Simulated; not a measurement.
# LiBH4: from a guess to a relaxed structure

Where does this trial cell of LiBH4 go when cell and atoms are let free?

Method: DFT PBE, scalar-relativistic, plane waves, PAW.

## Step 1: The starting structure

Symmetry: Imm2, No. 44, orthorhombic system. Conventional cell: a = 3.679 Å, b = 3.951 Å, c = 13.921 Å, α = 90.00°, β = 90.00°, γ = 90.00°. Li (site symmetry mm2) has 4 H at 1.21 to 1.46 Å as nearest neighbours. Around Li (site symmetry mm2) lie 4 H at 1.28 to 1.70 Å. B (site symmetry mm2) has 2 H at 1.16 Å as nearest neighbours. Around B (site symmetry mm2) lie 2 H at 0.83 Å. Around H (site symmetry m) lie 1 B at 1.16 Å and 1 Li at 1.46 Å. Around H (site symmetry m) lie 1 Li at 1.21 Å and 1 B at 1.34 Å. Around H (site symmetry m) lie 1 Li at 1.28 Å and 1 B at 1.34 Å. H (site symmetry m) has 1 B at 0.83 Å as nearest neighbours.

As a file:

```
Li B H
1.0
    -1.83951    1.97570    6.96057
     1.83951   -1.97570    6.96057
     1.83951    1.97570   -6.96057
Li B H
2 2 8
Direct
  0.43866 0.43866 0.00000
  0.18825 0.18825 0.00000
  0.06134 0.56134 0.50000
  0.31175 0.81175 0.50000
  0.20654 0.50153 0.70501
  0.79652 0.50153 0.29499
  0.38085 0.13433 0.75349
  0.38085 0.62736 0.24651
  0.11121 0.30013 0.18892
  0.11121 0.92229 0.81108
  0.26686 0.91432 0.64746
  0.26686 0.61940 0.35254
```

A structure generator made this guess: 4-connected net, bridging atoms on its edges, bridges bent (Imm2, No. 44). Lengths come from tabulated atomic sizes and are only a guess.

## Step 2: Probe: one point on a coarse mesh

Contents of input.yaml:

```yaml
crystal:
  lattice:
    - [-1.8395056, 1.97570089, 6.96056722]
    - [1.8395056, -1.97570089, 6.96056722]
    - [1.8395056, 1.97570089, -6.96056722]
  atoms:
    - { symbol: Li, position: [0.43866, 0.43866, 0.0] }
    - { symbol: Li, position: [0.18824999, 0.18824999, 0.0] }
    - { symbol: B, position: [0.06134, 0.56134, 0.5] }
    - { symbol: B, position: [0.31175001, 0.81175001, 0.5] }
    - { symbol: H, position: [0.20654401, 0.50153256, 0.70501145] }
    - { symbol: H, position: [0.79652111, 0.50153256, 0.29498855] }
    - { symbol: H, position: [0.38084636, 0.13433169, 0.75348532] }
    - { symbol: H, position: [0.38084636, 0.62736104, 0.24651468] }
    - { symbol: H, position: [0.11121001, 0.30012571, 0.18891571] }
    - { symbol: H, position: [0.11121001, 0.9222943, 0.81108429] }
    - { symbol: H, position: [0.26686363, 0.91432378, 0.64746015] }
    - { symbol: H, position: [0.26686363, 0.61940348, 0.35253985] }
basis:
  ecutwfc: 420
kpoints:
  mp_grid: { grid: [6, 6, 6] }
hamiltonian:
  xc: pbe
scf:
  occupations: { method: gaussian, width: 0.1 }
  lower_state_search: "off"
output:
  forces: true
  stress: true
  eigenvalues: true
```

Run with:

```console
$ dft run input.yaml --threads 1 --pin off --max-ram 2560MiB --backend cpu --events-out ev --progress --plain --runs-dir out
```

The log of the run (excerpt; [...] marks lines left out):

```text
[...]
SCF converged after 8 iterations
Free energy (F): -834.775680 eV
[...]
E sigma→0 (E₀):  -834.772517 eV
Entropy (-TS):   -0.006326 eV (-0.527 meV/atom)
Fermi energy:    1.133989 eV
[...]
--- Forces (eV/Å), atoms counted from 1 ---
  atom   1  Li     0.00000000     0.00000000     6.05668188
  atom   2  Li     0.00000000     0.00000000     4.64102151
  atom   3  B      0.00000000     0.00000000     2.47995370
  atom   4  B      0.00000000     0.00000000    34.69568734
  atom   5  H      0.00000000     0.68971440     0.60181132
  atom   6  H      0.00000000    -0.68971440     0.60181132
  atom   7  H     -3.34037002     0.00000000    -3.69948974
  atom   8  H      3.34037002     0.00000000    -3.69948974
[...]
--- Stress (GPa, compression-positive) ---
       38.070610       0.000000       0.000000
        0.000000       6.929055       0.000000
        0.000000       0.000000      53.304755
  P = ⅓ Tr σ = 32.7681 GPa (327.681 kbar)
--- Band table (eV; the first three rows and the last of 46) ---
  k-point 0: bands = ["-45.7288", "-45.1939", "-11.7686", "-9.3517", "-6.7170", "-4.9624", "-4.9135", "-2.5407", "-1.7876", "1.8607", "2.0562", "4.1524", "5.2395", "5.6084", "6.8810", "6.9391", "7.5870", "8.0146", "8.6802", "8.8911", "10.7914", "11.2399"]
[...]
```

Wall time 11 s (1 thread of Arm Neoverse V1, shared host); peak memory 0.35 GiB.

From the probe: pressure 32.8 GPa, largest force 34.70 eV/Å, gap on this mesh none (metal). A guess like this is first relaxed loosely on the coarse mesh.

(Continued in part 2 of 3.)
